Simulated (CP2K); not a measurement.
# C2H5OSSi (SMILES CC(=O)S[SiH2]) at PM3

What is the energy difference between two shapes of C2H5OSSi at PM3? 

The results are computed with CP2K 2026.2.

2 further runs of the same task are left out: 1 that didn't finish, 1 set aside as unsound or not needed.

### Step 1. The system as given

The species is C2H5OSSi (10 atoms), meant as a doublet with charge 0. SMILES: `CC(=O)S[SiH2]`. The shape is that of a GFN2-xTB optimisation. This is one conformer, not always the lowest.

Bond lengths: C1–C2 1.489 Å, C2–O3 1.227 Å, C2–S4 1.728 Å, S4–Si5 2.205 Å, C1–H6 1.088 Å, C1–H7 1.091 Å, C1–H8 1.087 Å, Si5–H9 1.449 Å, Si5–H10 1.461 Å. Some angles: C1–C2–O3 124.8°, C1–C2–S4 118.9°, O3–C2–S4 116.3°, C2–S4–Si5 85.1°, C2–C1–H6 109.9°, C2–C1–H7 108.9°, C2–C1–H8 110.5°, S4–Si5–H9 107.9°, S4–Si5–H10 101.4°, H6–C1–H7 108.3°. A long bond or contact: O3–Si5 2.353 Å.

### Step 2. Energy and forces at PM3

calc.inp reads:

```
&FORCE_EVAL
 METHOD QS
 &DFT
  MULTIPLICITY 2
  UKS T
  &QS
   METHOD PM3
   EPS_DEFAULT 1.0E-10
   &SE
    &COULOMB
     CUTOFF [angstrom] 50
     RC_RANGE [angstrom] 0
    &END COULOMB
    &EXCHANGE
     CUTOFF [angstrom] 50
     RC_RANGE [angstrom] 0
    &END EXCHANGE
   &END SE
  &END QS
  &POISSON
   PERIODIC NONE
   POISSON_SOLVER ANALYTIC
  &END POISSON
  &SCF
   SCF_GUESS ATOMIC
   EPS_SCF 1.0E-06
   MAX_SCF 150
   ADDED_MOS 8
   &DIAGONALIZATION
    ALGORITHM STANDARD
   &END DIAGONALIZATION
   &MIXING
    METHOD DIRECT_P_MIXING
    ALPHA 0.4
   &END MIXING
  &END SCF
  &PRINT
   &MOMENTS
    PERIODIC F
    REFERENCE COM
    MAX_MOMENT 1
   &END MOMENTS
   &MO ON
    ENERGIES T
    OCCUPATION_NUMBERS T
    NDIGITS 6
    &EACH
     QS_SCF 0
    &END EACH
    ADD_LAST NUMERIC
   &END MO
   &HIRSHFELD OFF
   &END HIRSHFELD
  &END PRINT
 &END DFT
 &SUBSYS
  &CELL
   ABC 14.4 14.6 12.9
   PERIODIC NONE
  &END CELL
  &COORD
   C      5.678365     5.869005     7.070135
   C      6.637125     6.987895     6.857105
   O      7.030065     7.749585     7.735695
   S      7.304585     7.227865     5.281325
   Si     8.378255     8.919935     6.202235
   H      4.992165     6.118145     7.877285
   H      6.235215     4.976135     7.357315
   H      5.134055     5.653525     6.154455
   H      9.407835     8.376685     7.065585
   H      8.875495     9.623865     5.022715
  &END COORD
 &END SUBSYS
 &PRINT
  &FORCES ON
  &END FORCES
 &END PRINT
&END FORCE_EVAL

&GLOBAL
 PROJECT calc
 RUN_TYPE ENERGY_FORCE
 PRINT_LEVEL MEDIUM
&END GLOBAL
```

On the command line:

```console
$ OMP_NUM_THREADS=1 cp2k.psmp calc.inp > calc.out
```

The program printed:

```text
CP2K| version string:                                       CP2K version 2026.2
[...]
 GLOBAL| Method name                                                        CP2K
[...]
 GLOBAL| Run type                                                   ENERGY_FORCE
[...]
                             - Atoms:                                         10
[...]
                             - Spherical basis functions:                     25
[...]
 Number of electrons:                                                         15
[...]
     1 P_Mix/Diag. 0.40E+00    0.0     0.36766862       -25.4180779288 -2.54E+01
[...]
    22 DIIS/Diag.  0.16E-06    0.0     0.00000065       -31.7705479208 -1.06E-11
  *** SCF run converged in    22 steps ***
  Core-core repulsion energy [eV]:                           1918.78828841137761
  Core Hamiltonian energy [eV]:                             -1334.16492088178325
  Two-electron integral energy [eV]:                        -2898.28788467088270
  Electronic energy [eV]:                                   -2783.30886321722437
  Total energy [eV]:                                         -864.52057480584688
  Atomic reference energy [eV]:                               864.69069693227675
  Heat of formation [kcal/mol]:                                 3.92310974462639
[...]
 SE_DIPOLE| Moment [Debye]          0.48785599       1.00521578      -0.38639683
 SE_DIPOLE| Derivative [a.u.]       0.00000000       0.00000000       0.00000000
 ENERGY| Total FORCE_EVAL ( QS ) energy [hartree]            -31.770547920796623
 FORCES| Atomic forces [hartree/bohr]
 FORCES|   Atom     x               y               z               |f|
 FORCES|      1  4.90261924E-03  4.25105259E-03  4.44052810E-03   7.86291380E-03
 FORCES|      2 -2.78017079E-03 -6.19384863E-03  1.05992964E-02   1.25872235E-02
 FORCES|      3 -1.67221888E-02 -7.16767699E-04  2.62071144E-02   3.10959515E-02
 FORCES|      4  2.71475883E-04 -6.19582143E-03 -3.40195131E-02   3.45801847E-02
 FORCES|      5  9.57519127E-03  7.50408994E-03 -1.09046862E-02   1.63373142E-02
 FORCES|      6 -6.99165777E-03 -1.58730927E-03  3.22727371E-03   7.86245030E-03
 FORCES|      7  1.46090822E-03 -5.77100904E-03  1.75648170E-03   6.20677260E-03
 FORCES|      8 -5.86811247E-03 -2.04775522E-03 -4.28077470E-03   7.54672627E-03
 FORCES|      9  1.29081886E-02  2.12553885E-03  5.05644680E-03   1.40252238E-02
 FORCES|     10  3.24374656E-03  8.63182992E-03 -2.08216709E-03   9.45334858E-03
 FORCES| Sum     5.41233725E-16 -1.02695630E-15 -6.93889390E-16
 FORCES| Total atomic force                                       1.35242585E-15
[...]
```

Wall time 0.24 s (1 thread of Arm Neoverse V2, shared host).

### Step 3. The distorted shape, same level

mol.inp reads:

```
&GLOBAL
  PROJECT mol
  RUN_TYPE ENERGY_FORCE
  PRINT_LEVEL MEDIUM
&END GLOBAL

&FORCE_EVAL
  METHOD QUICKSTEP
  &DFT
    MULTIPLICITY 2
    LSD T
    &QS
      METHOD PM3
      EPS_DEFAULT 1.0E-10
      &SE
        &COULOMB
          CUTOFF [angstrom] 50
          RC_RANGE [angstrom] 0
        &END COULOMB
        &EXCHANGE
          CUTOFF [angstrom] 50
          RC_RANGE [angstrom] 0
        &END EXCHANGE
      &END SE
    &END QS
    &POISSON
      PERIODIC NONE
      POISSON_SOLVER ANALYTIC
    &END POISSON
    &SCF
      SCF_GUESS ATOMIC
      EPS_SCF 1.0E-06
      MAX_SCF 150
      ADDED_MOS 8
      &DIAGONALIZATION
        ALGORITHM STANDARD
      &END DIAGONALIZATION
      &MIXING
        METHOD DIRECT_P_MIXING
        ALPHA 0.4
      &END MIXING
    &END SCF
    &PRINT
      &MOMENTS
        PERIODIC F
        REFERENCE COM
        MAX_MOMENT 1
      &END MOMENTS
      &MO ON
        ENERGIES T
        OCCUPATION_NUMBERS T
        NDIGITS 6
        &EACH
          QS_SCF 0
        &END EACH
        ADD_LAST NUMERIC
      &END MO
      &HIRSHFELD OFF
      &END HIRSHFELD
    &END PRINT
  &END DFT
  &SUBSYS
    &CELL
      ABC 14.5 14.6 12.8
      PERIODIC NONE
    &END CELL
    &COORD
      C      5.776756     5.674789     7.024980
      C      6.623896     6.907344     6.936674
      O      7.188282     7.674080     7.755595
      S      7.383577     7.206675     5.221874
      Si     8.348334     8.899185     6.075091
      H      5.006000     6.025757     7.796188
      H      6.371818     5.002446     7.253087
      H      5.153830     5.633935     6.137980
      H      9.494000     8.615791     7.088322
      H      9.084216     9.597554     5.003812
    &END COORD
  &END SUBSYS
  &PRINT
    &FORCES ON
    &END FORCES
  &END PRINT
&END FORCE_EVAL
```

On the command line:

```console
$ OMP_NUM_THREADS=1 cp2k.psmp mol.inp > mol.out
```

The program printed:

```text
CP2K| version string:                                       CP2K version 2026.2
[...]
 GLOBAL| Method name                                                        CP2K
[...]
 GLOBAL| Run type                                                   ENERGY_FORCE
[...]
                             - Atoms:                                         10
[...]
                             - Spherical basis functions:                     25
[...]
 Number of electrons:                                                         15
[...]
     1 P_Mix/Diag. 0.40E+00    0.0     0.38184695       -25.4580270114 -2.55E+01
[...]
    24 DIIS/Diag.  0.87E-07    0.0     0.00000092       -31.7277472163 -5.37E-12
  *** SCF run converged in    24 steps ***
  Core-core repulsion energy [eV]:                           1890.09383621482061
  Core Hamiltonian energy [eV]:                             -1331.69808576469563
  Two-electron integral energy [eV]:                        -2843.50331771529363
  Electronic energy [eV]:                                   -2753.44974462234222
  Total energy [eV]:                                         -863.35590840752172
  Atomic reference energy [eV]:                               864.69069693227675
  Heat of formation [kcal/mol]:                                30.78095705935165
[...]
 SE_DIPOLE| Moment [Debye]          1.39571730       1.46233511      -0.91687294
 SE_DIPOLE| Derivative [a.u.]       0.00000000       0.00000000       0.00000000
 ENERGY| Total FORCE_EVAL ( QS ) energy [hartree]            -31.727747216337278
 FORCES| Atomic forces [hartree/bohr]
 FORCES|   Atom     x               y               z               |f|
 FORCES|      1 -1.12350746E-01  1.71707454E-01 -1.31709134E-03   2.05202034E-01
 FORCES|      2  7.06799122E-02  3.68450328E-02 -5.94752944E-04   7.97092226E-02
 FORCES|      3 -6.30422893E-02 -5.41050149E-02 -1.08743681E-02   8.37850509E-02
 FORCES|      4 -2.13682104E-02 -1.03880505E-02  5.23282451E-03   2.43288812E-02
 FORCES|      5  3.71856377E-02  8.38146079E-03  3.84690587E-04   3.81204476E-02
 FORCES|      6  1.41358641E-02 -2.25785346E-02 -4.84401752E-03   2.70754018E-02
 FORCES|      7  8.87754468E-02 -1.25957582E-01  3.76644180E-02   1.58634804E-01
 FORCES|      8  1.64034737E-03 -1.35814965E-02 -1.39603994E-02   1.95458573E-02
 FORCES|      9 -1.22094817E-02  3.42516987E-03 -7.13259232E-03   1.45491273E-02
 FORCES|     10 -3.44648124E-03  6.25156109E-03 -4.55871152E-03   8.47007082E-03
 FORCES| Sum    -6.93889390E-16  1.41553436E-15  4.71844785E-16
 FORCES| Total atomic force                                       1.64555690E-15
[...]
```

Wall time 0.24 s (1 thread of Arm Neoverse V2, shared host).

### Step 4. Summary of results

At PM3:

```
                                                  quantity          value
                                 first shape: total energy   -31.77055 Eh
                                first shape: dipole moment         1.18 D
           first shape: HOMO energy (highest over α and β)       -8.21 eV
            first shape: LUMO energy (lowest over α and β)       -1.79 eV
    first shape: heat of formation at this unrelaxed shape   3.9 kcal/mol
                     first shape: largest force on an atom     1.778 eV/Å
                             distorted shape: total energy   -31.72775 Eh
                            distorted shape: dipole moment         2.22 D
       distorted shape: HOMO energy (highest over α and β)       -8.18 eV
        distorted shape: LUMO energy (lowest over α and β)       -1.88 eV
distorted shape: heat of formation at this unrelaxed shape  30.8 kcal/mol
                 distorted shape: largest force on an atom    10.552 eV/Å
                    energy change with the atoms displaced       1.165 eV
```

**Reading.** With the atoms displaced the energy rises by 1.16 eV (27 kcal/mol). The first shape isn't relaxed at this level, so the change isn't measured from a minimum. The largest force (first shape) is 1.78 eV/Å: the shape isn't a stationary point for this species at this level.
